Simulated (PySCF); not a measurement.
# Si₂N₃H₇: core binding energies at several levels of theory, part 2 of 3

PySCF 2.14.0. Atoms count from 0. The steps go on from the part before.

## 6. Core-electron binding energies: PBE, X2C

The job: settings as JSON, then the geometry in Å.

```
{"job": {"kind": "xps", "xc": "PBE"}, "charge": 0, "multiplicity": 1}
N      2.124553     0.322918    -0.275895
Si     0.666146    -0.536680    -0.033654
N     -0.679830    -0.207756    -1.104997
Si    -1.743012     0.280873     0.185634
N     -0.388025     0.013213     1.248368
H      3.019532    -0.136437    -0.376286
H      2.178216     1.329415    -0.368110
H      1.114984    -1.959890     0.028711
H     -0.822955    -0.388958    -2.086816
H     -2.935839    -0.596815     0.412668
H     -2.253837     1.689432     0.125750
H     -0.238875     0.161082     2.234665
```

Level: delta-SCF UKS PBE, pcX-2 on the ionised atom, pcseg-1 elsewhere, spin-free X2C.

The log of the run:

```text
ground state, core basis on atom 0 (N), 144 functions
  cycle   1  E = -748.08039592  |g| = 8.29e-01
  cycle   2  E = -747.64347106  |g| = 1.58e+00
  cycle   3  E = -748.22649738  |g| = 8.10e-02
  cycle   4  E = -748.22875896  |g| = 2.02e-02
  cycle   5  E = -748.22889528  |g| = 7.59e-03
  cycle   6  E = -748.22891143  |g| = 2.74e-03
  cycle   7  E = -748.22891313  |g| = 9.43e-04
  cycle   8  E = -748.22891457  |g| = 1.80e-04
  E(ground) = -748.22888637 Eh
hole in N 1s of atom 0
  cycle   1  E = -732.69945568  |g| = 1.88e+00
  cycle   2  E = -726.94827736  |g| = 3.24e+00
  cycle   3  E = -732.86788749  |g| = 9.83e-01
  cycle   4  E = -733.24410322  |g| = 5.74e-01
  cycle   5  E = -733.38091457  |g| = 1.77e-01
  cycle   6  E = -733.39590427  |g| = 3.05e-02
  cycle   7  E = -733.39640356  |g| = 8.62e-03
  cycle   8  E = -733.39643119  |g| = 5.18e-03
  cycle   9  E = -733.39644117  |g| = 2.16e-03
  cycle  10  E = -733.39644317  |g| = 2.48e-04
  E(ion) = -733.39634297 Eh   <S^2> = 0.7582   hole on atom = 1.000   binding energy = 403.614 eV
ground state, core basis on atom 1 (Si), 155 functions
  cycle   1  E = -748.29516449  |g| = 2.72e-01
  cycle   2  E = -748.29504065  |g| = 6.77e-02
  cycle   3  E = -748.29495356  |g| = 6.08e-02
  cycle   4  E = -748.29569319  |g| = 1.70e-02
  cycle   5  E = -748.29575383  |g| = 3.55e-03
  cycle   6  E = -748.29575614  |g| = 2.14e-04
  E(ground) = -748.29563619 Eh
hole in Si 1s of atom 1
  cycle   1  E = -679.46350430  |g| = 4.42e+00
  cycle   2  E = -679.08392193  |g| = 2.52e+00
  cycle   3  E = -679.87132846  |g| = 1.09e+00
  cycle   4  E = -680.46258028  |g| = 4.12e-01
  cycle   5  E = -680.52315442  |g| = 1.93e-01
  cycle   6  E = -680.54096887  |g| = 3.11e-02
  cycle   7  E = -680.54096768  |g| = 2.91e-02
  cycle   8  E = -680.54135980  |g| = 2.39e-03
  cycle   9  E = -680.54136368  |g| = 5.32e-04
  cycle  10  E = -680.54136414  |g| = 2.58e-04
  E(ion) = -680.54125725 Eh   <S^2> = 0.7513   hole on atom = 1.000   binding energy = 1843.691 eV
hole in Si 2p of atom 1
  cycle   1  E = -744.05537627  |g| = 1.24e+00
  cycle   2  E = -743.63627702  |g| = 1.42e+00
  cycle   3  E = -744.29615260  |g| = 4.08e-01
  cycle   4  E = -744.37264106  |g| = 1.55e-01
  cycle   5  E = -744.38106096  |g| = 6.38e-02
  cycle   6  E = -744.38309206  |g| = 1.34e-02
  cycle   7  E = -744.38317164  |g| = 4.07e-03
  cycle   8  E = -744.38317899  |g| = 5.37e-04
  cycle   9  E = -744.38318008  |g| = 1.74e-04
  E(ion) = -744.38305207 Eh   <S^2> = 0.7516   hole on atom = 1.002   binding energy = 106.467 eV
  2p3/2 = 106.239 eV   2p1/2 = 106.864 eV
ground state, core basis on atom 2 (N), 144 functions
  cycle   1  E = -748.23078193  |g| = 9.42e-02
  cycle   2  E = -748.23039288  |g| = 5.18e-02
  cycle   3  E = -748.23007509  |g| = 6.53e-02
  cycle   4  E = -748.23098960  |g| = 9.02e-03
  cycle   5  E = -748.23101275  |g| = 1.07e-03
  cycle   6  E = -748.23101142  |g| = 6.33e-04
  cycle   7  E = -748.23101094  |g| = 6.63e-05
  E(ground) = -748.23077893 Eh
hole in N 1s of atom 2
  cycle   1  E = -732.71839642  |g| = 1.89e+00
  cycle   2  E = -731.50153927  |g| = 2.42e+00
  cycle   3  E = -733.30929103  |g| = 5.35e-01
  cycle   4  E = -733.32671043  |g| = 4.70e-01
  cycle   5  E = -733.42696993  |g| = 9.25e-02
  cycle   6  E = -733.43051402  |g| = 2.25e-02
  cycle   7  E = -733.43069455  |g| = 1.06e-02
  cycle   8  E = -733.43074462  |g| = 1.49e-03
  cycle   9  E = -733.43074770  |g| = 3.60e-04
  E(ion) = -733.43053803 Eh   <S^2> = 0.7587   hole on atom = 1.000   binding energy = 402.735 eV
ground state, core basis on atom 3 (Si), 155 functions
  cycle   1  E = -748.28977376  |g| = 2.70e-01
  cycle   2  E = -748.28951018  |g| = 6.80e-02
  cycle   3  E = -748.28856670  |g| = 8.85e-02
  cycle   4  E = -748.29010178  |g| = 2.58e-02
  cycle   5  E = -748.29024385  |g| = 2.60e-03
  cycle   6  E = -748.29024363  |g| = 5.07e-04
  cycle   7  E = -748.29024491  |g| = 1.86e-04
  E(ground) = -748.29022373 Eh
hole in Si 1s of atom 3
  cycle   1  E = -679.46187054  |g| = 4.42e+00
  cycle   2  E = -677.51722016  |g| = 2.82e+00
  cycle   3  E = -669.98939830  |g| = 3.21e+00
  cycle   4  E = -680.39655072  |g| = 5.27e-01
  cycle   5  E = -680.44659194  |g| = 4.51e-01
  cycle   6  E = -680.53084913  |g| = 1.34e-01
  cycle   7  E = -680.54145209  |g| = 3.85e-02
  cycle   8  E = -680.54213235  |g| = 1.75e-02
  cycle   9  E = -680.54226757  |g| = 3.73e-03
  cycle  10  E = -680.54227596  |g| = 8.54e-04
  cycle  11  E = -680.54227539  |g| = 1.12e-04
  E(ion) = -680.54229963 Eh   <S^2> = 0.7514   hole on atom = 1.000   binding energy = 1843.515 eV
hole in Si 2p of atom 3
  cycle   1  E = -744.05130831  |g| = 1.24e+00
  cycle   2  E = -742.11056239  |g| = 1.89e+00
  cycle   3  E = -743.91718262  |g| = 9.42e-01
  cycle   4  E = -744.34969266  |g| = 1.91e-01
  cycle   5  E = -744.36596987  |g| = 1.65e-01
  cycle   6  E = -744.37674941  |g| = 6.32e-02
  cycle   7  E = -744.37864848  |g| = 1.54e-02
  cycle   8  E = -744.37877215  |g| = 2.96e-03
  cycle   9  E = -744.37877722  |g| = 7.50e-04
  cycle  10  E = -744.37877728  |g| = 1.84e-04
  E(ion) = -744.37878548 Eh   <S^2> = 0.7520   hole on atom = 1.002   binding energy = 106.436 eV
  2p3/2 = 106.190 eV   2p1/2 = 106.816 eV
```

Run time: 21 s. Hardware: 1 thread of Arm Neoverse V2, shared host; peak memory 0.55 GiB.

The holes in one table. −ε is the ground-state orbital energy:

```csv
hole,stands for,environment,ΔSCF (eV; 2p as the shell's mean),−ε (eV),⟨S²⟩
N1s on N0,N0,"nitrogen bonded to Si, 2 H",403.61,380.2,0.758
Si1s on Si1,Si1,,1843.69,1783.7,0.751
Si2p on Si1,Si1,,106.45,94.1,0.752
N1s on N2,"N2, N4","nitrogen bonded to 2 Si, H, in a 4-membered ring",402.74,379.7,0.759
Si1s on Si3,Si3,,1843.51,1783.6,0.751
Si2p on Si3,Si3,,106.40,94.1,0.752
```

Each hole run stands for the others of its class of like atoms.

With the spin-orbit splitting: Si1 2p3/2 106.24, 2p1/2 106.86 eV; Si3 2p3/2 106.19, 2p1/2 106.82 eV. The table gives each 2p level as the mean over the whole 2p shell (two parts 2p3/2, one part 2p1/2), which differs a little from the single hole in the log.

## 7. Core holes by ΔSCF: HF, X2C

Settings changed since step 6:

```diff
@@ -1,2 +1,2 @@
-{"job": {"kind": "xps", "xc": "PBE"}, "charge": 0, "multiplicity": 1}
+{"job": {"kind": "xps", "xc": "HF"}, "charge": 0, "multiplicity": 1}
 N      2.124553     0.322918    -0.275895
```

With the program's defaults for keys left out, this is: delta-SCF UKS HF, pcX-2 on the ionised atom, pcseg-1 elsewhere, spin-free X2C.

The log of the run:

```text
ground state, core basis on atom 0 (N), 144 functions
  cycle   1  E = -746.48531280  |g| = 4.32e-01
  cycle   2  E = -746.53871828  |g| = 1.58e-01
  cycle   3  E = -746.54514128  |g| = 6.32e-02
  cycle   4  E = -746.54620987  |g| = 5.67e-03
  cycle   5  E = -746.54622492  |g| = 2.14e-03
  cycle   6  E = -746.54622628  |g| = 6.27e-04
  cycle   7  E = -746.54622646  |g| = 1.59e-04
  E(ground) = -746.54622646 Eh
hole in N 1s of atom 0
  cycle   1  E = -731.00540725  |g| = 1.84e+00
  cycle   2  E = -731.43957226  |g| = 9.83e-01
  cycle   3  E = -731.69059898  |g| = 1.02e-01
  cycle   4  E = -731.69421626  |g| = 2.25e-02
  cycle   5  E = -731.69465217  |g| = 1.40e-02
  cycle   6  E = -731.69488397  |g| = 5.77e-03
  cycle   7  E = -731.69493869  |g| = 1.61e-03
  cycle   8  E = -731.69494296  |g| = 3.83e-04
  E(ion) = -731.69494296 Eh   <S^2> = 0.7745   hole on atom = 1.000   binding energy = 404.124 eV
ground state, core basis on atom 1 (Si), 155 functions
  cycle   1  E = -746.61490017  |g| = 7.87e-02
  cycle   2  E = -746.61530501  |g| = 1.22e-02
  cycle   3  E = -746.61532972  |g| = 4.78e-03
  cycle   4  E = -746.61533460  |g| = 1.01e-03
  cycle   5  E = -746.61533495  |g| = 3.23e-04
  E(ground) = -746.61533495 Eh
hole in Si 1s of atom 1
  cycle   1  E = -677.65987346  |g| = 4.32e+00
  cycle   2  E = -678.57086989  |g| = 1.02e+00
  cycle   3  E = -678.68784803  |g| = 1.31e-01
  cycle   4  E = -678.69406956  |g| = 3.73e-02
  cycle   5  E = -678.69474672  |g| = 7.52e-03
  cycle   6  E = -678.69479547  |g| = 3.24e-03
  cycle   7  E = -678.69480970  |g| = 1.32e-03
  cycle   8  E = -678.69481350  |g| = 5.40e-04
  cycle   9  E = -678.69481403  |g| = 2.98e-04
  E(ion) = -678.69481403 Eh   <S^2> = 0.7536   hole on atom = 1.000   binding energy = 1848.212 eV
hole in Si 2p of atom 1
  cycle   1  E = -742.37787389  |g| = 1.22e+00
  cycle   2  E = -742.64196932  |g| = 4.35e-01
  cycle   3  E = -742.68770028  |g| = 5.15e-02
  cycle   4  E = -742.68883884  |g| = 1.65e-02
  cycle   5  E = -742.68902367  |g| = 5.94e-03
  cycle   6  E = -742.68905997  |g| = 2.83e-03
  cycle   7  E = -742.68907349  |g| = 1.13e-03
  cycle   8  E = -742.68907631  |g| = 4.23e-04
  E(ion) = -742.68907631 Eh   <S^2> = 0.7558   hole on atom = 1.002   binding energy = 106.839 eV
  2p3/2 = 106.631 eV   2p1/2 = 107.226 eV
ground state, core basis on atom 2 (N), 144 functions
  cycle   1  E = -746.54939719  |g| = 3.42e-02
  cycle   2  E = -746.54954244  |g| = 6.89e-03
  cycle   3  E = -746.54955204  |g| = 3.81e-03
  cycle   4  E = -746.54955514  |g| = 5.16e-04
  cycle   5  E = -746.54955526  |g| = 1.63e-04
  E(ground) = -746.54955526 Eh
hole in N 1s of atom 2
  cycle   1  E = -731.02745883  |g| = 1.85e+00
  cycle   2  E = -731.44082459  |g| = 1.04e+00
  cycle   3  E = -731.72966003  |g| = 1.09e-01
  cycle   4  E = -731.73374028  |g| = 2.42e-02
  cycle   5  E = -731.73417962  |g| = 1.46e-02
  cycle   6  E = -731.73444012  |g| = 5.96e-03
  cycle   7  E = -731.73450018  |g| = 1.55e-03
  cycle   8  E = -731.73450320  |g| = 6.34e-04
  cycle   9  E = -731.73450356  |g| = 2.19e-04
  E(ion) = -731.73450356 Eh   <S^2> = 0.7760   hole on atom = 1.000   binding energy = 403.138 eV
ground state, core basis on atom 3 (Si), 155 functions
  cycle   1  E = -746.60869405  |g| = 7.76e-02
  cycle   2  E = -746.60903232  |g| = 1.45e-02
  cycle   3  E = -746.60906356  |g| = 7.36e-03
  cycle   4  E = -746.60907517  |g| = 9.85e-04
  cycle   5  E = -746.60907554  |g| = 3.00e-04
  E(ground) = -746.60907554 Eh
hole in Si 1s of atom 3
  cycle   1  E = -677.65768369  |g| = 4.32e+00
  cycle   2  E = -678.58567639  |g| = 1.01e+00
  cycle   3  E = -678.69241137  |g| = 1.12e-01
  cycle   4  E = -678.69658619  |g| = 3.51e-02
  cycle   5  E = -678.69715550  |g| = 7.67e-03
  cycle   6  E = -678.69720232  |g| = 3.23e-03
  cycle   7  E = -678.69721754  |g| = 1.50e-03
  cycle   8  E = -678.69722298  |g| = 6.73e-04
  cycle   9  E = -678.69722393  |g| = 3.40e-04
  E(ion) = -678.69722393 Eh   <S^2> = 0.7541   hole on atom = 1.000   binding energy = 1847.976 eV
hole in Si 2p of atom 3
  cycle   1  E = -742.37493329  |g| = 1.21e+00
  cycle   2  E = -742.64969397  |g| = 4.15e-01
  cycle   3  E = -742.68675273  |g| = 4.44e-02
  cycle   4  E = -742.68764841  |g| = 1.79e-02
  cycle   5  E = -742.68786333  |g| = 6.81e-03
  cycle   6  E = -742.68792056  |g| = 3.51e-03
  cycle   7  E = -742.68794644  |g| = 1.44e-03
  cycle   8  E = -742.68795151  |g| = 5.06e-04
  cycle   9  E = -742.68795191  |g| = 2.13e-04
  E(ion) = -742.68795191 Eh   <S^2> = 0.7590   hole on atom = 1.002   binding energy = 106.699 eV
  2p3/2 = 106.517 eV   2p1/2 = 107.113 eV
```

It took 24 s on 1 thread of Arm Neoverse V2, shared host; peak memory 0.6 GiB.

Binding energies by hole, beside the orbital energy of the ground state; the difference holds orbital relaxation and, for a density functional, its self-interaction error:

```csv
hole,stands for,environment,ΔSCF (eV; 2p as the shell's mean),−ε (eV),⟨S²⟩
N1s on N0,N0,"nitrogen bonded to Si, 2 H",404.12,422.9,0.774
Si1s on Si1,Si1,,1848.21,1876.4,0.754
Si2p on Si1,Si1,,106.83,115.3,0.756
N1s on N2,"N2, N4","nitrogen bonded to 2 Si, H, in a 4-membered ring",403.14,422.4,0.776
Si1s on Si3,Si3,,1847.98,1876.3,0.754
Si2p on Si3,Si3,,106.72,115.2,0.759
```

Each hole run stands for the others of its class of like atoms.

With the spin-orbit splitting: Si1 2p3/2 106.63, 2p1/2 107.23 eV; Si3 2p3/2 106.52, 2p1/2 107.11 eV. The table gives each 2p level as the mean over the whole 2p shell (two parts 2p3/2, one part 2p1/2), which differs a little from the single hole in the log.

## 8. Core holes by ΔSCF: SCAN, X2C

Settings changed since step 7:

```diff
@@ -1,2 +1,2 @@
-{"job": {"kind": "xps", "xc": "HF"}, "charge": 0, "multiplicity": 1}
+{"job": {"kind": "xps", "basis": "pcX-1"}, "charge": 0, "multiplicity": 1}
 N      2.124553     0.322918    -0.275895
```

Level: delta-SCF UKS SCAN, pcX-1 on the ionised atom, pcseg-1 elsewhere, spin-free X2C.

The log of the run:

```text
ground state, core basis on atom 0 (N), 123 functions
  cycle   1  E = -748.47656612  |g| = 8.02e-01
  cycle   2  E = -748.23172795  |g| = 1.28e+00
  cycle   3  E = -748.61268829  |g| = 6.67e-02
  cycle   4  E = -748.61404909  |g| = 2.43e-02
  cycle   5  E = -748.61415309  |g| = 1.33e-02
  cycle   6  E = -748.61419035  |g| = 3.56e-03
  cycle   7  E = -748.61419294  |g| = 8.40e-04
  cycle   8  E = -748.61419303  |g| = 1.45e-04
  E(ground) = -748.68722763 Eh
hole in N 1s of atom 0
  cycle   1  E = -733.05725639  |g| = 1.85e+00
  cycle   2  E = -731.90712033  |g| = 2.19e+00
  cycle   3  E = -733.63357667  |g| = 4.91e-01
  cycle   4  E = -733.70232441  |g| = 3.09e-01
  cycle   5  E = -733.74545459  |g| = 9.13e-02
  cycle   6  E = -733.74910464  |g| = 1.58e-02
  cycle   7  E = -733.74922957  |g| = 4.48e-03
  cycle   8  E = -733.74923860  |g| = 3.30e-03
  cycle   9  E = -733.74924429  |g| = 1.25e-03
  cycle  10  E = -733.74924547  |g| = 3.18e-04
  E(ion) = -733.82168404 Eh   <S^2> = 0.7636   hole on atom = 1.000   binding energy = 404.512 eV
ground state, core basis on atom 1 (Si), 135 functions
  cycle   1  E = -748.71572162  |g| = 1.86e-01
  cycle   2  E = -748.71535265  |g| = 6.46e-02
  cycle   3  E = -748.71505137  |g| = 6.87e-02
  cycle   4  E = -748.71612276  |g| = 9.28e-03
  cycle   5  E = -748.71613459  |g| = 2.57e-03
  cycle   6  E = -748.71613709  |g| = 2.59e-04
  E(ground) = -748.74934742 Eh
hole in Si 1s of atom 1
  cycle   1  E = -679.77439958  |g| = 4.35e+00
  cycle   2  E = -679.86990425  |g| = 2.13e+00
  cycle   3  E = -680.44367492  |g| = 8.21e-01
  cycle   4  E = -680.78515165  |g| = 2.65e-01
  cycle   5  E = -680.81380531  |g| = 9.76e-02
  cycle   6  E = -680.81834750  |g| = 2.10e-02
  cycle   7  E = -680.81849615  |g| = 9.60e-03
  cycle   8  E = -680.81853025  |g| = 4.81e-03
  cycle   9  E = -680.81854299  |g| = 3.56e-04
  E(ion) = -680.86054847 Eh   <S^2> = 0.7519   hole on atom = 1.000   binding energy = 1847.348 eV
hole in Si 2p of atom 1
  cycle   1  E = -744.43687520  |g| = 1.24e+00
  cycle   2  E = -744.28043550  |g| = 1.13e+00
  cycle   3  E = -744.70152913  |g| = 3.10e-01
  cycle   4  E = -744.74900492  |g| = 9.54e-02
  cycle   5  E = -744.75227143  |g| = 4.11e-02
  cycle   6  E = -744.75312446  |g| = 3.48e-03
  cycle   7  E = -744.75312206  |g| = 3.81e-03
  cycle   8  E = -744.75312848  |g| = 7.91e-04
  cycle   9  E = -744.75312892  |g| = 1.67e-04
  E(ion) = -744.79744125 Eh   <S^2> = 0.7515   hole on atom = 1.003   binding energy = 107.537 eV
  2p3/2 = 107.349 eV   2p1/2 = 107.971 eV
ground state, core basis on atom 2 (N), 123 functions
  cycle   1  E = -748.61452767  |g| = 4.74e-02
  cycle   2  E = -748.61398167  |g| = 6.77e-02
  cycle   3  E = -748.61494702  |g| = 1.16e-02
  cycle   4  E = -748.61497407  |g| = 4.42e-03
  cycle   5  E = -748.61497863  |g| = 1.10e-03
  cycle   6  E = -748.61497820  |g| = 2.11e-04
  E(ground) = -748.68788342 Eh
hole in N 1s of atom 2
  cycle   1  E = -733.07254402  |g| = 1.86e+00
  cycle   2  E = -732.37305105  |g| = 2.08e+00
  cycle   3  E = -733.70969027  |g| = 4.39e-01
  cycle   4  E = -733.75070867  |g| = 2.57e-01
  cycle   5  E = -733.78110340  |g| = 5.54e-02
  cycle   6  E = -733.78249580  |g| = 7.78e-03
  cycle   7  E = -733.78252450  |g| = 3.73e-03
  cycle   8  E = -733.78253039  |g| = 1.99e-03
  cycle   9  E = -733.78253155  |g| = 7.24e-04
  cycle  10  E = -733.78253119  |g| = 1.26e-04
  E(ion) = -733.85475461 Eh   <S^2> = 0.7648   hole on atom = 1.000   binding energy = 403.630 eV
ground state, core basis on atom 3 (Si), 135 functions
  cycle   1  E = -748.71374653  |g| = 1.85e-01
  cycle   2  E = -748.71340869  |g| = 6.06e-02
  cycle   3  E = -748.71288736  |g| = 7.19e-02
  cycle   4  E = -748.71407697  |g| = 9.68e-03
  cycle   5  E = -748.71408931  |g| = 2.63e-03
  cycle   6  E = -748.71409023  |g| = 2.72e-04
  E(ground) = -748.74755937 Eh
hole in Si 1s of atom 3
  cycle   1  E = -679.77792865  |g| = 4.35e+00
  cycle   2  E = -678.48693286  |g| = 2.47e+00
  cycle   3  E = -676.29929138  |g| = 2.31e+00
  cycle   4  E = -680.76009774  |g| = 3.51e-01
  cycle   5  E = -680.78435273  |g| = 2.93e-01
  cycle   6  E = -680.82218070  |g| = 7.36e-02
  cycle   7  E = -680.82578076  |g| = 2.51e-02
  cycle   8  E = -680.82602939  |g| = 1.23e-02
  cycle   9  E = -680.82609778  |g| = 2.15e-03
  cycle  10  E = -680.82609923  |g| = 7.26e-04
  cycle  11  E = -680.82609876  |g| = 2.66e-04
  E(ion) = -680.86791761 Eh   <S^2> = 0.7521   hole on atom = 1.000   binding energy = 1847.099 eV
hole in Si 2p of atom 3
  cycle   1  E = -744.43915462  |g| = 1.23e+00
  cycle   2  E = -743.20765274  |g| = 1.62e+00
  cycle   3  E = -744.44241583  |g| = 7.76e-01
  cycle   4  E = -744.74463621  |g| = 1.28e-01
  cycle   5  E = -744.75121913  |g| = 1.06e-01
  cycle   6  E = -744.75614407  |g| = 3.91e-02
  cycle   7  E = -744.75688381  |g| = 8.51e-03
  cycle   8  E = -744.75692125  |g| = 1.95e-03
  cycle   9  E = -744.75692201  |g| = 5.32e-04
  cycle  10  E = -744.75692129  |g| = 1.94e-04
  E(ion) = -744.80140760 Eh   <S^2> = 0.7516   hole on atom = 1.003   binding energy = 107.380 eV
  2p3/2 = 107.214 eV   2p1/2 = 107.838 eV
```

It took 26 s on 1 thread of Arm Neoverse V2, shared host; peak memory 0.43 GiB.

Binding energies by hole, beside the orbital energy of the ground state; the difference holds orbital relaxation and, for a density functional, its self-interaction error:

```csv
hole,stands for,environment,ΔSCF (eV; 2p as the shell's mean),−ε (eV),⟨S²⟩
N1s on N0,N0,"nitrogen bonded to Si, 2 H",404.51,385.2,0.764
Si1s on Si1,Si1,,1847.35,1793.8,0.752
Si2p on Si1,Si1,,107.56,96.5,0.751
N1s on N2,"N2, N4","nitrogen bonded to 2 Si, H, in a 4-membered ring",403.63,384.8,0.765
Si1s on Si3,Si3,,1847.10,1793.7,0.752
Si2p on Si3,Si3,,107.42,96.4,0.752
```

Each hole run stands for the others of its class of like atoms.

With the spin-orbit splitting: Si1 2p3/2 107.35, 2p1/2 107.97 eV; Si3 2p3/2 107.21, 2p1/2 107.84 eV. The table gives each 2p level as the mean over the whole 2p shell (two parts 2p3/2, one part 2p1/2), which differs a little from the single hole in the log.

(Continued in part 3 of 3.)
